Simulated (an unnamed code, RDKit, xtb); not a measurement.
**C5H7NO3: ranking a sample of isomers**

Which of a sample of isomers of C5H7NO3 is the most stable in the gas at 298.15 K, and what are its properties? The sample is small against all isomers, and the most stable one of this formula need not be in it.

The funnel: GFN2-xTB relaxations, single points with a density functional, relaxations at B3LYP-D3(BJ)/def2-SVP, harmonic vibrations (at GFN2-xTB), and a last energy at a higher level. All values are calculated.

### 1 Candidates

Isomers were taken from a list of plausible structures; this is a sample, not all of them. That gives 14 candidates.

| label | SMILES | spin |
| --- | --- | --- |
| c221 | C=NC1COC(=O)OC1 | singlet |
| c346 | O=CO[C@@H]1CCNC1=O | singlet |
| c349 | C[C@@H]1O[C@H](C(N)=O)C1=O | singlet |
| c398 | N#CCC(=O)OCCO | singlet |
| c472 | C=C(OC=O)C(=O)NC | singlet |
| c486 | CO/C(C=N)=C/OC=O | singlet |
| c522 | CO[C@H](C#N)CC(=O)O | singlet |
| c609 | CC(=O)O/C=C\NC=O | singlet |
| c702 | COc1cocc[nH]o1 | singlet |
| c784 | C[C@H](OC=O)C(=N)C=O | singlet |
| c904 | COC(=O)OCCC#N | singlet |
| c922 | CC(=O)N/C=C/OC=O | singlet |
| c925 | COC(=O)/C=C/C(N)=O | singlet |
| c976 | COC(=O)COCC#N | singlet |

Candidates are built by distance geometry, with a force field where one applies, in up to four conformers (letters a to d).

### 2 First filter: tight binding

All 47 starts are relaxed the same way. One of them, c976a (taken from a list of plausible isomers, embedded by distance geometry and MMFF94), in full:

Contents of start.xyz:

```xyz
16
c976a
C      2.466363     0.227341     0.508627
C      0.263410     0.116074    -0.301708
C     -1.148002     0.619402    -0.090203
C     -2.518163    -1.117339    -0.998945
C     -3.466833    -1.439712     0.064737
N     -4.176835    -1.660316     0.954278
O      1.102807     0.648387     0.666822
O      0.585473    -0.668578    -1.206665
O     -2.138035     0.212666    -1.084016
H      3.039595     0.747689     1.300459
H      2.550492    -0.772191     0.642974
H      2.823174     0.571767    -0.427170
H     -1.182761     1.713702    -0.114635
H     -1.494541     0.303363     0.927105
H     -3.008119    -1.408984    -1.956553
H     -1.587904    -1.820500    -0.925857
```

Launch:

```console
$ xtb start.xyz --gfn 2 --opt
```

The program printed, shortened:

```text
* xtb version 6.7.1
[...]
          :  # basis functions                  43          :
[...]
          :  # electrons                        50          :
[...]
          :  Hamiltonian                  GFN2-xTB          :
[...]
          :  net charge                          0          :
          :  unpaired electrons                  0          :
[...]
   *** convergence criteria satisfied after 11 iterations ***
[...]
   *** GEOMETRY OPTIMIZATION CONVERGED AFTER 16 ITERATIONS ***
[...]
   *** convergence criteria satisfied after 3 iterations ***
[...]
         ::                     SUMMARY                     ::
         :::::::::::::::::::::::::::::::::::::::::::::::::::::
         :: total energy             -29.344948044028 Eh    ::
         :: gradient norm              0.000875479786 Eh/a0 ::
         :: HOMO-LUMO gap              4.393616930514 eV    ::
         ::.................................................::
         :: SCC energy               -29.672145386847 Eh    ::
         :: -> isotropic ES            0.065304127487 Eh    ::
         :: -> anisotropic ES          0.001602034281 Eh    ::
         :: -> anisotropic XC          0.015583575301 Eh    ::
         :: -> dispersion             -0.010051004937 Eh    ::
         :: repulsion energy           0.327197342819 Eh    ::
         :: add. restraining           0.000000000000 Eh    ::
         :: total charge               0.000000000000 e     ::
         :::::::::::::::::::::::::::::::::::::::::::::::::::::
[...]
        25        2.0000           -0.4131548             -11.2425 (HOMO)
        26                         -0.2516924              -6.8489 (LUMO)
[...]
     #   Z          covCN         q      C6AA      α(0)
     1   6          3.656     0.029    20.370     6.479
     2   6          2.719     0.348    21.085     7.517
     3   6          3.695     0.051    19.885     6.380
     4   6          3.696     0.075    19.493     6.316
     5   6          1.890     0.107    28.463     8.617
     6   7          0.911    -0.213    25.634     7.323
     7   8          1.704    -0.260    18.309     5.777
     8   8          0.856    -0.394    21.570     6.227
     9   8          1.701    -0.289    18.800     5.854
    10   1          0.925     0.077     2.011     2.217
    11   1          0.924     0.070     2.086     2.259
    12   1          0.924     0.069     2.096     2.264
    13   1          0.924     0.087     1.913     2.163
    14   1          0.923     0.061     2.184     2.311
[...]
     #   Z sym  total        # sym  WBO       # sym  WBO       # sym  WBO
 ---------------------------------------------------------------------------
     1   6      3.917 --    10      0.981    11      0.977    12      0.976
                             7      0.948
     2   6      3.921 --     8      1.759     7      1.144     3      0.950
     3   6      3.960 --     9      1.002    13      0.952     2      0.950
                            14      0.942
     4   6      3.952 --     5      1.032     9      0.970    15      0.938
                            16      0.931
     5   6      3.944 --     6      2.864     4      1.032
     6   7      3.013 --     5      2.864
     7   8      2.312 --     2      1.144     1      0.948     8      0.177
     8   8      2.054 --     2      1.759     7      0.177
     9   8      2.094 --     3      1.002     4      0.970
    10   1      0.994 --     1      0.981
[...]
molecular dipole:
                 x           y           z       tot (Debye)
 q only:        0.818       0.414       0.080
   full:        1.070       0.534      -0.153       3.064
molecular quadrupole (traceless):
[...]
          | TOTAL ENERGY              -29.344948044028 Eh   |
          | GRADIENT NORM               0.000875479786 Eh/α |
          | HOMO-LUMO GAP               4.393616930514 eV   |
           -------------------------------------------------
[...]
```

### 3 Distinct minima at GFN2-xTB

47 of the 47 relaxations converged; 2 ended on a minimum already found. 45 distinct structures remain, the lowest 22 here:

| label | start | SMILES after | spin | energy (kcal/mol) |
| --- | --- | --- | --- | --- |
| c346a | drawn | O=CO[C@@H]1CCNC1=O | singlet | 0.0 |
| c346b | drawn | O=CO[C@@H]1CCNC1=O | singlet | 0.1 |
| c221b | drawn | C=NC1COC(=O)OC1 | singlet | 15.5 |
| c609a | drawn | CC(=O)O/C=C\NC=O | singlet | 16.6 |
| c221c | drawn | C=NC1COC(=O)OC1 | singlet | 16.8 |
| c609b | drawn | CC(=O)O/C=C\NC=O | singlet | 17.4 |
| c221a | drawn | C=NC1COC(=O)OC1 | singlet | 17.6 |
| c922a | drawn | CC(=O)N/C=C/OC=O | singlet | 18.3 |
| c922c | drawn | CC(=O)N/C=C/OC=O | singlet | 19.6 |
| c922b | drawn | CC(=O)N/C=C/OC=O | singlet | 19.8 |
| c904a | drawn | COC(=O)OCCC#N | singlet | 20.6 |
| c922d | drawn | CC(=O)N/C=C/OC=O | singlet | 20.7 |
| c904c | drawn | COC(=O)OCCC#N | singlet | 21.2 |
| c904b | drawn | COC(=O)OCCC#N | singlet | 21.6 |
| c609c | drawn | CC(=O)O/C=C\NC=O | singlet | 22.2 |
| c925a | drawn | COC(=O)/C=C/C(N)=O | singlet | 24.0 |
| c925b | drawn | COC(=O)/C=C/C(N)=O | singlet | 25.3 |
| c925c | drawn | COC(=O)/C=C/C(N)=O | singlet | 25.6 |
| c472c | drawn | C=C(OC=O)C(=O)NC | singlet | 25.6 |
| c925d | drawn | COC(=O)/C=C/C(N)=O | singlet | 25.9 |
| c472b | drawn | C=C(OC=O)C(=O)NC | singlet | 27.8 |
| c472a | drawn | C=C(OC=O)C(=O)NC | singlet | 28.0 |

### 4 Single points on the low minima

A choice of the minima (the low ones first, few conformers of a pattern, up to a cap) and the lowest that fell apart get a single point at r2SCAN-D4/def2-SVP on the tight-binding geometry, and one at HF/STO-3G for comparison. The lowest singlets are also tried as triplets at the same geometry (label ending in t). Within 30 kcal/mol but not screened, among others: c221a, c922b, c922d, c904b, c609c, c925c, c925d, c472a. The first, c346a:

Contents of input.yaml:

```yaml
crystal:
  periodic: [false, false, false]
  atoms:
    - {symbol: C, position_ang: [-2.019835, 1.514290, -0.909821]}
    - {symbol: C, position_ang: [-0.518499, 0.044710, 0.144855]}
    - {symbol: C, position_ang: [0.080836, 0.093516, 1.550202]}
    - {symbol: C, position_ang: [1.143483, -1.012593, 1.539265]}
    - {symbol: C, position_ang: [0.591776, -0.592664, -0.717386]}
    - {symbol: "N", position_ang: [1.472363, -1.141639, 0.140247]}
    - {symbol: O, position_ang: [-2.893546, 0.706932, -1.011904]}
    - {symbol: O, position_ang: [-0.839271, 1.345407, -0.336924]}
    - {symbol: O, position_ang: [0.653784, -0.598341, -1.918570]}
    - {symbol: H, position_ang: [-2.083488, 2.553365, -1.271107]}
    - {symbol: H, position_ang: [-1.417988, -0.582458, 0.081643]}
    - {symbol: H, position_ang: [-0.662483, -0.053622, 2.330008]}
    - {symbol: H, position_ang: [0.546285, 1.070122, 1.685364]}
    - {symbol: H, position_ang: [2.027222, -0.746050, 2.123118]}
    - {symbol: H, position_ang: [0.738123, -1.954270, 1.929826]}
    - {symbol: H, position_ang: [2.267639, -1.670018, -0.179634]}
basis:
  gaussian:
    orbitals: def2-SVP
hamiltonian:
  xc: {name: r2SCAN}
  dispersion: d4
scf:
  lower_state_search: "off"
```

Launch:

```console
$ dft run input.yaml --threads 4 --pin off --max-ram 7830MiB --events-out events.jsonl --progress --plain --runs-dir runs
```

The program printed, shortened:

```text
Warning: RAYON_NUM_THREADS=4 ignored (pool sized by the plan → 4); use --threads N
Functional definition: r2SCAN
  name "r2SCAN"
[...]
1797 factors; their error is unknown
[...]
mean field -12914.00825262 eV, -474.5810498545 hartree, gradient 3.1e-6 eV, S^2 0.000000; 0 other end points of the search recorded, 0 dependent functions left out
reference -12914.00826297 eV, -474.5810502349 hartree; 34, 34 occupied and 127, 127 virtual orbitals, 1797 factors
Total energy: -12914.11473741 eV, -474.5849630985 hartree
Checks for a lower state left out: stability, starts, cluster_reference, orbital_swaps, neighbouring_geometries, increment
```

It took 2.8 s on 4 threads of Arm Neoverse V1, shared host; peak memory 0.23 GiB.

Relative energies in kcal/mol, each column from its lowest structure that stays in one piece:

| label | SMILES | spin | GFN2-xTB | HF/STO-3G | r2SCAN-D4/def2-SVP |
| --- | --- | --- | --- | --- | --- |
| c346a | O=CO[C@@H]1CCNC1=O | singlet | 0.0 | 0.0 | 0.0 |
| c346b | O=CO[C@@H]1CCNC1=O | singlet | 0.1 | 0.4 | 1.1 |
| c925a | COC(=O)/C=C/C(N)=O | singlet | 24.0 | 37.9 | 7.0 |
| c925b | COC(=O)/C=C/C(N)=O | singlet | 25.3 | 38.1 | 8.0 |
| c609b | CC(=O)O/C=C\NC=O | singlet | 17.4 | 34.7 | 10.1 |
| c609a | CC(=O)O/C=C\NC=O | singlet | 16.6 | 38.6 | 11.8 |
| c922a | CC(=O)N/C=C/OC=O | singlet | 18.3 | 38.0 | 14.4 |
| c922c | CC(=O)N/C=C/OC=O | singlet | 19.6 | 42.6 | 17.4 |
| c472c | C=C(OC=O)C(=O)NC | singlet | 25.6 | 44.4 | 17.5 |
| c904a | COC(=O)OCCC#N | singlet | 20.6 | 1.2 | 20.4 |
| c472b | C=C(OC=O)C(=O)NC | singlet | 27.8 | 48.9 | 21.3 |
| c904c | COC(=O)OCCC#N | singlet | 21.2 | 1.8 | 21.5 |
| c221b | C=NC1COC(=O)OC1 | singlet | 15.5 | 15.4 | 31.2 |
| c221c | C=NC1COC(=O)OC1 | singlet | 16.8 | 18.4 | 32.8 |
| c925at | COC(=O)/C=C/C(N)=O | triplet | – | – | 83.0 |
| c346at | O=CO[C@@H]1CCNC1=O | triplet | – | – | 117.8 |

Measured from c346a, GFN2-xTB misplaces c925b by 17 kcal/mol against r2SCAN-D4/def2-SVP, so minima dropped on its energies alone could hide the lowest isomer.

### 5 Relaxing the best candidates

5 candidates are relaxed at B3LYP-D3(BJ)/def2-SVP (chosen among the lowest in one piece, one conformer a pattern). The first, c346a:

Edit input.yaml of step 4 so:

```diff
@@ -8,3 +8,3 @@
     - {symbol: C, position_ang: [0.591776, -0.592664, -0.717386]}
-    - {symbol: "N", position_ang: [1.472363, -1.141639, 0.140247]}
+    - {symbol: N, position_ang: [1.472363, -1.141639, 0.140247]}
     - {symbol: O, position_ang: [-2.893546, 0.706932, -1.011904]}
@@ -23,5 +23,7 @@
 hamiltonian:
-  xc: {name: r2SCAN}
-  dispersion: d4
+  xc: {name: B3LYP}
+  dispersion: d3bj
 scf:
-  lower_state_search: "off"
+  lower_state_search: off
+relax:
+  f_tol: 0.006
```

Launch:

```console
$ dft run input.yaml --threads 4 --pin off --max-ram 7830MiB --events-out events.jsonl --progress --plain --runs-dir runs
```

The program printed:

```text
Warning: RAYON_NUM_THREADS=4 ignored (pool sized by the plan → 4); use --threads N
The last accepted step is kept in runs//last_step.txt (removed where the run ends without a failure and the disk answers)
Functional definition: B3LYP
  name "B3LYP"
  parameter a0 = 0.2
  parameter ax = 0.72
  parameter ac = 0.81
  exchange = (1 - a0 - ax)*slater_x + ax*b88_x + a0*exact_x
  correlation = (1 - ac)*vwn_rpa_c + ac*lyp_c
these checks for a lower state are left out or cut short: stability, starts, cluster_reference, orbital_swaps, neighbouring_geometries, increment
1805 factors; integrals over basis functions are off by at most 3.2e-4 eV
mean field evaluation 1: about -12910.2217 eV, gradient 7.3e1 eV
mean field evaluation 2: about -12897.9567 eV, gradient 1.1e2 eV
mean field evaluation 4: about -12920.7045 eV, gradient 6.4e0 eV
mean field evaluation 8: about -12920.8457 eV, gradient 6.2e-1 eV
mean field evaluation 16: about -12920.8464 eV, gradient 1.8e-4 eV
mean field -12920.84641340 eV, -474.8323476280 hartree, gradient 8.2e-6 eV, S^2 0.000000; 0 other end points of the search recorded, 0 dependent functions left out
the calculation of the forces begins
reference -12920.84666683 eV, -474.8323569417 hartree; 34, 34 occupied and 127, 127 virtual orbitals, 1805 factors
relax step   1: F+E_penalty+E_count = -12921.50859757 eV  Δ(F+E_penalty+E_count) = +0.000e0 eV  max|allowed force component| = 7.668e-1 eV/Å  Δτ_max = 0.0000 Å  (17 SCF iters, accepted)
these checks for a lower state are left out or cut short: stability, starts, cluster_reference, orbital_swaps, neighbouring_geometries, increment
1805 factors; integrals over basis functions are off by at most 3.2e-4 eV
mean field -12920.88836095 eV, -474.8338891723 hartree, gradient 2.3e-6 eV, S^2 0.000000; 0 other end points of the search recorded, 0 dependent functions left out
the calculation of the forces begins
reference -12920.88861597 eV, -474.8338985442 hartree; 34, 34 occupied and 127, 127 virtual orbitals, 1805 factors
relax step   2: F+E_penalty+E_count = -12921.54844744 eV  Δ(F+E_penalty+E_count) = -3.985e-2 eV  max|allowed force component| = 3.045e-1 eV/Å  Δτ_max = 0.0384 Å  (21 SCF iters, accepted)
these checks for a lower state are left out or cut short: stability, starts, cluster_reference, orbital_swaps, neighbouring_geometries, increment
1805 factors; integrals over basis functions are off by at most 3.3e-4 eV
mean field evaluation 32: about -12920.8949 eV, gradient 1.4e-4 eV
mean field -12920.89491007 eV, -474.8341298478 hartree, gradient 2.2e-6 eV, S^2 0.000000; 0 other end points of the search recorded, 0 dependent functions left out
the calculation of the forces begins
reference -12920.89516600 eV, -474.8341392532 hartree; 34, 34 occupied and 127, 127 virtual orbitals, 1805 factors
relax step   3: F+E_penalty+E_count = -12921.55422154 eV  Δ(F+E_penalty+E_count) = -5.774e-3 eV  max|allowed force component| = 2.202e-1 eV/Å  Δτ_max = 0.0275 Å  (21 SCF iters, accepted)
[... from here on, the SCF cycles and remarks between the steps are left out ...]
relax step   4: F+E_penalty+E_count = -12921.55739538 eV  Δ(F+E_penalty+E_count) = -3.174e-3 eV  max|allowed force component| = 5.567e-2 eV/Å  Δτ_max = 0.0551 Å  (22 SCF iters, accepted)
relax step   5: F+E_penalty+E_count = -12921.55819790 eV  Δ(F+E_penalty+E_count) = -8.025e-4 eV  max|allowed force component| = 9.262e-2 eV/Å  Δτ_max = 0.0293 Å  (21 SCF iters, accepted)
relax step   6: F+E_penalty+E_count = -12921.56118598 eV  Δ(F+E_penalty+E_count) = -2.988e-3 eV  max|allowed force component| = 1.020e-1 eV/Å  Δτ_max = 0.1005 Å  (21 SCF iters, accepted)
relax step   7: F+E_penalty+E_count = -12921.56245349 eV  Δ(F+E_penalty+E_count) = -1.268e-3 eV  max|allowed force component| = 1.284e-1 eV/Å  Δτ_max = 0.0666 Å  (20 SCF iters, accepted)
relax step   8: F+E_penalty+E_count = -12921.56296692 eV  Δ(F+E_penalty+E_count) = -5.134e-4 eV  max|allowed force component| = 7.352e-2 eV/Å  Δτ_max = 0.0050 Å  (15 SCF iters, accepted)
relax step   9: F+E_penalty+E_count = -12921.56325096 eV  Δ(F+E_penalty+E_count) = -2.840e-4 eV  max|allowed force component| = 2.678e-2 eV/Å  Δτ_max = 0.0272 Å  (21 SCF iters, accepted)
relax step  10: F+E_penalty+E_count = -12921.56326727 eV  Δ(F+E_penalty+E_count) = -1.631e-5 eV  max|allowed force component| = 2.547e-2 eV/Å  Δτ_max = 0.0071 Å  (15 SCF iters, accepted)
relax step  11: F+E_penalty+E_count = -12921.56332148 eV  Δ(F+E_penalty+E_count) = -5.421e-5 eV  max|allowed force component| = 1.283e-2 eV/Å  Δτ_max = 0.0031 Å  (15 SCF iters, accepted)
relax step  12: F+E_penalty+E_count = -12921.56332729 eV  Δ(F+E_penalty+E_count) = -5.802e-6 eV  max|allowed force component| = 1.302e-2 eV/Å  Δτ_max = 0.0023 Å  (14 SCF iters, accepted)
relax step  13: F+E_penalty+E_count = -12921.56334341 eV  Δ(F+E_penalty+E_count) = -1.612e-5 eV  max|allowed force component| = 9.243e-3 eV/Å  Δτ_max = 0.0026 Å  (15 SCF iters, accepted)
these checks for a lower state are left out or cut short: stability, starts, cluster_reference, orbital_swaps, neighbouring_geometries, increment
1805 factors; integrals over basis functions are off by at most 3.5e-4 eV
mean field -12920.89895181 eV, -474.8342783791 hartree, gradient 1.0e-6 eV, S^2 0.000000; 0 other end points of the search recorded, 0 dependent functions left out
the calculation of the forces begins
reference -12920.89921077 eV, -474.8342878957 hartree; 34, 34 occupied and 127, 127 virtual orbitals, 1805 factors
relax step  14: F+E_penalty+E_count = -12921.56335350 eV  Δ(F+E_penalty+E_count) = -1.009e-5 eV  max|allowed force component| = 4.613e-3 eV/Å  Δτ_max = 0.0014 Å  (14 SCF iters, accepted)
Total energy: -12921.56361246 eV, -474.8587042074 hartree
Atom 0 at    -2.023462     1.460325    -0.986502 Å, force     0.000841     0.002669    -0.003251 eV/Å
Atom 1 at    -0.527233     0.078964     0.216777 Å, force     0.000631     0.002107     0.000253 eV/Å
Atom 2 at     0.132379     0.124228     1.590353 Å, force    -0.000390    -0.000402    -0.000731 eV/Å
Atom 3 at     1.128276    -1.052084     1.541775 Å, force     0.000403    -0.000065     0.000115 eV/Å
Atom 4 at     0.562162    -0.508728    -0.701788 Å, force    -0.002184    -0.003306     0.001859 eV/Å
Atom 5 at     1.447460    -1.137816     0.126104 Å, force     0.000234    -0.002262     0.001573 eV/Å
Atom 6 at    -2.788222     0.569582    -1.225739 Å, force    -0.001142    -0.000883     0.000517 eV/Å
Atom 7 at    -0.909261     1.371012    -0.238215 Å, force     0.000969    -0.001718     0.002485 eV/Å
Atom 8 at     0.601504    -0.430899    -1.907836 Å, force     0.000057     0.002794    -0.004613 eV/Å
Atom 9 at    -2.134109     2.509626    -1.329658 Å, force    -0.001382     0.000091    -0.000406 eV/Å
Atom 10 at    -1.401346    -0.590792     0.179584 Å, force     0.000397    -0.000439     0.000155 eV/Å
Atom 11 at    -0.576374     0.050111     2.426044 Å, force    -0.000329    -0.000219     0.000646 eV/Å
Atom 12 at     0.676885     1.077136     1.677308 Å, force     0.000518     0.000855     0.000209 eV/Å
Atom 13 at     2.027605    -0.863444     2.148310 Å, force     0.000573     0.000329     0.001030 eV/Å
Atom 14 at     0.664582    -1.985180     1.913144 Å, force    -0.000020    -0.000376     0.000831 eV/Å
Atom 15 at     2.205554    -1.695354    -0.250478 Å, force     0.000824     0.000824    -0.000674 eV/Å
Dipole moment:     0.472870    -0.108505     0.922065 e Å
Checks for a lower state left out: stability, starts, cluster_reference, orbital_swaps, neighbouring_geometries, increment
```

It took 46 s on 4 threads of Arm Neoverse V1, shared host; peak memory 0.46 GiB.

Energy change by step (eV): 0.0000, -0.0398, -0.0456, -0.0488, -0.0496, -0.0526, -0.0539, -0.0544, -0.0547, -0.0547, -0.0547, -0.0547, -0.0547, -0.0548.

After the run. Bond lengths: C2–C3 1.524 Å, C3–C4 1.542 Å, C2–C5 1.541 Å, C4–N6 1.454 Å, C5–N6 1.366 Å, C1–O7 1.198 Å, C1–O8 1.345 Å, C2–O8 1.422 Å, C5–O9 1.209 Å, C1–H10 1.110 Å, C2–H11 1.102 Å, C3–H12 1.098 Å, C3–H13 1.101 Å, C4–H14 1.101 Å, C4–H15 1.106 Å, N6–H16 1.014 Å. Some angles: C2–C3–C4 103.2°, C3–C2–C5 104.0°, C3–C2–O8 112.2°, C5–C2–O8 110.2°, C3–C4–N6 102.6°, C2–C5–N6 105.8°, C2–C5–O9 126.4°, N6–C5–O9 127.8°, C4–N6–C5 114.9°, O7–C1–O8 126.2°.

(Part 1 of 2 ends here.)
